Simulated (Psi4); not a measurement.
# B3LYP/def2-TZVPP (core potential) run of CsF (SMILES [F][Cs])

What is the vertical ionisation energy of CsF at B3LYP/def2-TZVPP (core potential)? 

Program for the calculation: Psi4 1.11.

## Step 1: Starting point

The species is CsF (2 atoms), meant as a singlet with charge 0. SMILES: `[F][Cs]`. The bond length is the measured one.

Bond lengths: F1–Cs2 2.345 Å.

## Step 2: Energy and gradient at B3LYP/def2-TZVPP (core potential)

Input file job.in:

```
memory 1.6 GB

molecule {
  F
  Cs 1 2.345351
  symmetry c1
  no_reorient
  no_com
}

set basis def2-TZVPP
set puream true
set e_convergence 1e-09
set d_convergence 1e-08
set scf_type pk
set dft_radial_points 99
set dft_spherical_points 590

E, wfn = gradient('b3lyp', return_wfn=True)
oeprop(wfn, 'MAYER_INDICES', 'QUADRUPOLE', 'DIPOLE')
print_variables()
```

Command:

```
psi4 job.in job.out -n 1
```

job.out:

```text
[...]
    !!!  WARNING: ECP capability is in beta. Please check occupations closely.  !!!
[...]
  Running in c1 symmetry.
[...]
  Nuclear repulsion =   18.275880268782792
[...]
  Multiplicity = 1
[...]
  Nalpha       = 9
  Nbeta        = 9
[...]
    Number of basis functions: 67
[...]
   @RKS iter   1:  -119.93184618363009   -5.65024e-01   1.02064e-02 DIIS/ADIIS
[...]
   @RKS iter  11:  -120.10599043312548   -1.90425e-12   1.83679e-09 DIIS
[...]
    Orbital Energies [Eh]
    ---------------------
    Doubly Occupied:
       1A    -24.473680     2A     -1.032309     3A     -0.951646
       4A     -0.508426     5A     -0.508426     6A     -0.497441
       7A     -0.238382     8A     -0.238382     9A     -0.228787
[...]
  @RKS Final Energy:  -120.10599043312548
   => Energetics <=
    Nuclear Repulsion Energy =             18.2758802687827924
    One-Electron Energy =                -211.4167946881869966
    Two-Electron Energy =                  84.2016850670865296
    DFT Exchange-Correlation Energy =     -11.1667610808078166
    Empirical Dispersion Energy =           0.0000000000000000
    VV10 Nonlocal Energy =                  0.0000000000000000
    Total Energy =                       -120.1059904331254842
[...]
  -Total Gradient:
     Atom            X                  Y                   Z
    ------   -----------------  -----------------  -----------------
       1        0.000000000041    -0.000000000001     0.005372479568
       2       -0.000000000041     0.000000000001    -0.005311072633
[...]
 Multipole Moments:
 ------------------------------------------------------------------------------------
     Multipole            Electronic (a.u.)      Nuclear  (a.u.)        Total (a.u.)
 ------------------------------------------------------------------------------------
 L = 1.  Multiply by 2.5417464519 to convert [e a0] to [Debye]
 Dipole X            :         -0.0000000            0.0000000           -0.0000000
 Dipole Y            :          0.0000000            0.0000000            0.0000000
 Dipole Z            :         32.8971279          -29.9110066            2.9861213
 Magnitude           :                                                    2.9861213
 L = 2.  Multiply by 1.3450342976 to convert [e a0^2] to [Debye ang]
 Quadrupole XX       :        -17.9307256            0.0000000          -17.9307256
 Quadrupole XY       :         -0.0000000            0.0000000           -0.0000000
[...]
```

Run time: 5.4 s. Hardware: 1 thread of Intel Xeon 6975P-C (Granite Rapids), shared host; peak memory 0.43 GiB.

## Step 3: The doublet cation: a single-point energy at UB3LYP/def2-TZVPP (core potential)

Input file csf.xyz:

```xyz
2
CsF
F      0.000000     0.000000     0.000000
Cs     0.000000     0.000000     2.345351
```

Input file csf.py:

```python
import psi4

psi4.set_memory(1600000000)
psi4.set_num_threads(1)
psi4.set_output_file('psi4.out', False)

with open('csf.xyz') as f:
    atoms = ''.join(f.readlines()[2:])
molecule = psi4.geometry('1 2\n' + atoms + 'symmetry c1\nno_reorient\nno_com')

psi4.set_options({
    'basis': 'def2-TZVPP',
    'reference': 'uks',
    'puream': True,
    'e_convergence': 1e-09,
    'd_convergence': 1e-08,
    'scf_type': 'pk',
    'dft_radial_points': 99,
    'dft_spherical_points': 590,
    'maxiter': 100,
})

energy_value, wavefunction = psi4.energy("b3lyp", molecule=molecule, return_wfn=True)
print('E =', round(energy_value, 9))
```

Command:

```
python csf.py
```

psi4.out:

```text
[...]
    !!!  WARNING: ECP capability is in beta. Please check occupations closely.  !!!
[...]
  Running in c1 symmetry.
[...]
  Nuclear repulsion =   18.275880268782796
[...]
  Multiplicity = 2
[...]
  Nalpha       = 9
  Nbeta        = 8
[...]
    Number of basis functions: 67
[...]
   @UKS iter   1:  -119.73512156799137   -3.68255e-01   3.08205e-03 ADIIS/DIIS
[...]
   @UKS iter  10:  -119.75823197048604   -1.19655e-11   5.50906e-09 DIIS
[...]
   @S^2 Observed:                7.524182476E-01
[...]
    Orbital Energies [Eh]
    ---------------------
    Alpha Occupied:
       1A    -24.979660     2A     -1.441226     3A     -1.269929
       4A     -0.816972     5A     -0.745259     6A     -0.745259
       7A     -0.684494     8A     -0.675377     9A     -0.675377
    Alpha Virtual:
      10A     -0.193894    11A     -0.142062    12A     -0.142062
      13A     -0.135343    14A     -0.135343    15A     -0.123626
      16A     -0.112694    17A     -0.112694    18A     -0.103017
      19A     -0.066506    20A     -0.048008    21A     -0.048008
      22A     -0.046845    23A     -0.046841    24A     -0.042974
      25A      0.101240    26A      0.101240    27A      0.125078
[...]
  @UKS Final Energy:  -119.75823197048604
   => Energetics <=
    Nuclear Repulsion Energy =             18.2758802687827959
    One-Electron Energy =                -205.1399981100747709
    Two-Electron Energy =                  77.9879727594187102
    DFT Exchange-Correlation Energy =     -10.8820868886127826
    Empirical Dispersion Energy =           0.0000000000000000
    VV10 Nonlocal Energy =                  0.0000000000000000
    Total Energy =                       -119.7582319704860367
[...]
 Multipole Moments:
 ------------------------------------------------------------------------------------
     Multipole            Electronic (a.u.)      Nuclear  (a.u.)        Total (a.u.)
 ------------------------------------------------------------------------------------
 L = 1.  Multiply by 2.5417464519 to convert [e a0] to [Debye]
 Dipole X            :         -0.0000001            0.0000000           -0.0000001
 Dipole Y            :         -0.0000002            0.0000000           -0.0000002
 Dipole Z            :        -35.3274552           39.8886395            4.5611843
 Magnitude           :                                                    4.5611843
[...]
```

On the terminal:

```text
E = -119.75823197
```

Run time: 5.4 s. Hardware: 1 thread of Intel Xeon 6975P-C (Granite Rapids), shared host; peak memory 0.43 GiB.

## Step 4: Summary of results

At B3LYP/def2-TZVPP (core potential):

```
                                          quantity          value
                         singlet CsF: total energy  -120.10599 Eh
                        singlet CsF: dipole moment         7.59 D
                          singlet CsF: HOMO energy       -6.23 eV
                          singlet CsF: LUMO energy       -1.06 eV
                        singlet CsF: HOMO–LUMO gap        5.16 eV
             singlet CsF: largest force on an atom     0.276 eV/Å
                      doublet cation: total energy  -119.75823 Eh
doublet cation: HOMO energy (highest over α and β)      -17.63 eV
 doublet cation: LUMO energy (lowest over α and β)      -12.90 eV
                              doublet cation: ⟨S²⟩          0.752
vertical ionisation energy (to the doublet cation)       9.463 eV
```

What this shows: The vertical ionisation energy comes to 9.46 eV (218 kcal/mol). The largest force (singlet CsF) is 0.28 eV/Å: the shape isn't a stationary point for this species at this level. −ε(HOMO) before ionisation, 6.23 eV, is 3.24 eV below this ionisation energy.
